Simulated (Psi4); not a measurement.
**CH2I (SMILES [CH2]I): UCCSD(T)/def2-SVP (core potential, sweep point 5)**

Aim: the vertical doublet–quartet gap of CH2I at UCCSD(T)/def2-SVP (core potential, sweep point 5), from 2 runs. Input form: a Python script.

Program for the calculation: Psi4 1.11.

4 further runs of the same task are left out: 4 set aside as unsound or not needed.

## 1. The structure to begin with

CH2I has 4 atoms, charge 0, and is taken as a doublet. SMILES: `[CH2]I`. The coordinates come from a PBE0-D4/def2-TZVP relaxation.

Bond lengths: C1–I2 2.029 Å, C1–H3 1.079 Å, C1–H4 1.079 Å. Angles: I2–C1–H3 118.4°, I2–C1–H4 118.4°, H3–C1–H4 123.2°.

## 2. The energy at UCCSD(T)/def2-SVP (core potential, sweep point 5)

The input, calc.py:

```python
import psi4

psi4.set_memory('1600 MB')
psi4.set_num_threads(1)
psi4.set_output_file('ch2i.out', False)

mol = psi4.geometry("""
0 2
C     -0.070900    -0.169000    -0.184000
I      0.615100     1.076500     1.262900
H     -0.769400     0.220900    -0.907400
H      0.280600    -1.188700    -0.191800
symmetry c1
""")

options = {'reference': 'uhf', 'puream': True, 'scf_type': 'pk', 'num_frozen_docc': 5, 'd_convergence': 1e-06, 'e_convergence': 1e-06, 'maxiter': 150}
psi4.set_options(options)

e_tot = psi4.energy('ccsd(t)/def2-SVP')
print(f'ccsd(t)/def2-SVP energy: {e_tot:.10f} Eh')
```

Command:

```console
$ python calc.py
```

ch2i.out, shortened:

```text
[...]
    !!!  WARNING: ECP capability is in beta. Please check occupations closely.  !!!
[...]
  Running in c1 symmetry.
[...]
  Nuclear repulsion =   55.047765745388432
[...]
  Multiplicity = 2
[...]
  Nalpha       = 17
  Nbeta        = 16
[...]
    Number of basis functions: 50
[...]
   @UHF iter   1:  -335.45386498772524   -3.69864e+00   7.84069e-03 DIIS/ADIIS
[...]
   @UHF iter  11:  -335.59805995362564   -3.41452e-08   6.99076e-07 DIIS
[...]
   @S^2 Observed:                7.713479867E-01
[...]
    Orbital Energies [Eh]
    ---------------------
    Alpha Occupied:
       1A    -11.294281     2A     -7.740112     3A     -5.595943
       4A     -5.585565     5A     -5.584129     6A     -2.292828
       7A     -2.287479     8A     -2.286167     9A     -2.274505
      10A     -2.274488    11A     -1.010009    12A     -0.835621
      13A     -0.633242    14A     -0.509371    15A     -0.475768
      16A     -0.370098    17A     -0.334450
    Alpha Virtual:
      18A      0.112064    19A      0.219640    20A      0.239773
      21A      0.435002    22A      0.510281    23A      0.551320
      24A      0.565881    25A      0.579320    26A      0.581856
[...]
  @UHF Final Energy:  -335.59805995362564
   => Energetics <=
    Nuclear Repulsion Energy =             55.0477657453884319
    One-Electron Energy =                -679.1115043185866398
    Two-Electron Energy =                 288.4656786195725431
    Total Energy =                       -335.5980599536256364
  UHF NO Occupations:
  HONO-2 :   15  A 1.9978021
  HONO-1 :   16  A 1.9938868
[...]
 Multipole Moments:
 ------------------------------------------------------------------------------------
     Multipole            Electronic (a.u.)      Nuclear  (a.u.)        Total (a.u.)
 ------------------------------------------------------------------------------------
 L = 1.  Multiply by 2.5417464519 to convert [e a0] to [Debye]
 Dipole X            :          6.4765472           -6.6170130           -0.1404658
 Dipole Y            :         11.7586045          -12.0135267           -0.2549223
 Dipole Z            :         13.6594796          -13.9555043           -0.2960247
 Magnitude           :                                                    0.4151465
[...]
      * MP2 total energy                      = -335.834861434206402
[...]
      * CCSD total energy                     = -335.860362771225482
[...]
      * CCSD(T) total energy                     = -335.867045090781460
```

On the terminal:

```text
ccsd(t)/def2-SVP energy: -335.8670450908 Eh
```

Run time: 14 s. Hardware: 1 thread of Intel Xeon Platinum 8488C (Sapphire Rapids), shared host; peak memory 0.23 GiB.

## 3. The quartet, same level

The input, run.py:

```python
import psi4

psi4.set_memory(1600000000)
psi4.set_num_threads(1)
psi4.core.set_output_file('ch2i.out', False)

m = psi4.geometry("""
0 4
C     -0.070900    -0.169000    -0.184000
I      0.615100     1.076500     1.262900
H     -0.769400     0.220900    -0.907400
H      0.280600    -1.188700    -0.191800
units angstrom
symmetry c1
""")

psi4.set_options({
    'basis': 'def2-SVP',
    'reference': 'uhf',
    'puream': True,
    'scf_type': 'pk',
    'num_frozen_docc': 5,
    'd_convergence': 1e-06,
    'e_convergence': 1e-06,
    'maxiter': 150,
})

energy_value, wavefunction = psi4.energy("ccsd(t)", molecule=m, return_wfn=True)
print(f'total energy {energy_value:.8f} hartree = {energy_value * 27.211386:.5f} eV')
for k, v in sorted(psi4.core.scalar_variables().items()):
    print(f'{k:45s} {v:18.10f}')
```

Command:

```console
$ python run.py
```

ch2i.out, shortened:

```text
[...]
  Running in c1 symmetry.
[...]
  Nuclear repulsion =   55.047765745388432
[...]
  Multiplicity = 4
[...]
  Nalpha       = 18
  Nbeta        = 15
[...]
    Number of basis functions: 50
[...]
   @UHF iter   1:  -335.21704715251161   -3.46182e+00   9.39799e-03 DIIS/ADIIS
[...]
   @UHF iter  14:  -335.42587472857610   -2.12274e-07   8.14603e-07 DIIS
[...]
   @S^2 Observed:                3.772863024E+00
[...]
    Orbital Energies [Eh]
    ---------------------
    Alpha Occupied:
       1A    -11.221765     2A     -7.783902     3A     -5.645584
       4A     -5.628385     5A     -5.621610     6A     -2.338903
       7A     -2.333009     8A     -2.327258     9A     -2.316039
      10A     -2.314381    11A     -1.038626    12A     -0.872093
      13A     -0.613324    14A     -0.561291    15A     -0.476454
      16A     -0.464569    17A     -0.345828    18A     -0.194135
    Alpha Virtual:
      19A      0.220180    20A      0.246330    21A      0.401708
      22A      0.473144    23A      0.520442    24A      0.523285
      25A      0.535032    26A      0.538774    27A      0.542608
[...]
  @UHF Final Energy:  -335.42587472857610
   => Energetics <=
    Nuclear Repulsion Energy =             55.0477657453884319
    One-Electron Energy =                -678.4069231614275850
    Two-Electron Energy =                 287.9332826874630200
    Total Energy =                       -335.4258747285761046
  UHF NO Occupations:
  HONO-2 :   16  A 1.0000000
  HONO-1 :   17  A 1.0000000
[...]
 Multipole Moments:
 ------------------------------------------------------------------------------------
     Multipole            Electronic (a.u.)      Nuclear  (a.u.)        Total (a.u.)
 ------------------------------------------------------------------------------------
 L = 1.  Multiply by 2.5417464519 to convert [e a0] to [Debye]
 Dipole X            :          6.5960335           -6.6170130           -0.0209795
 Dipole Y            :         11.9753870          -12.0135267           -0.0381397
 Dipole Z            :         13.9113943          -13.9555043           -0.0441100
 Magnitude           :                                                    0.0619715
[...]
      * MP2 total energy                      = -335.644424673250114
[...]
      * CCSD total energy                     = -335.672179422794215
[...]
      * CCSD(T) total energy                     = -335.677738640085295
```

It took 14 s on 1 thread of Intel Xeon Platinum 8488C (Sapphire Rapids), shared host; peak memory 0.23 GiB.

## 4. Results

At UCCSD(T)/def2-SVP (core potential, sweep point 5), 5 core orbitals frozen:

```
                                                           quantity          value
                                              doublet: total energy  -335.86705 Eh
doublet: HOMO energy (Hartree–Fock orbitals) (highest over α and β)       -9.10 eV
 doublet: LUMO energy (Hartree–Fock orbitals) (lowest over α and β)        2.89 eV
               doublet: correlation energy (5 core orbitals frozen)     -269.0 mEh
                                            doublet: (T) correction      -6.68 mEh
                         doublet: ⟨S²⟩ of the reference determinant          0.771
                                             doublet: T1 diagnostic          0.021
                                              quartet: total energy  -335.67774 Eh
quartet: HOMO energy (Hartree–Fock orbitals) (highest over α and β)       -5.28 eV
 quartet: LUMO energy (Hartree–Fock orbitals) (lowest over α and β)       -1.37 eV
               quartet: correlation energy (5 core orbitals frozen)     -251.9 mEh
                                            quartet: (T) correction      -5.56 mEh
                         quartet: ⟨S²⟩ of the reference determinant          3.773
                                             quartet: T1 diagnostic          0.018
                   vertical energy of the quartet above the doublet       5.151 eV
```

**Reading.** At this shape the quartet lies 5.15 eV (119 kcal/mol) above the doublet. The triples (doublet) make up 2.5 % of the correlation energy. The triples (quartet) make up 2.2 % of the correlation energy.
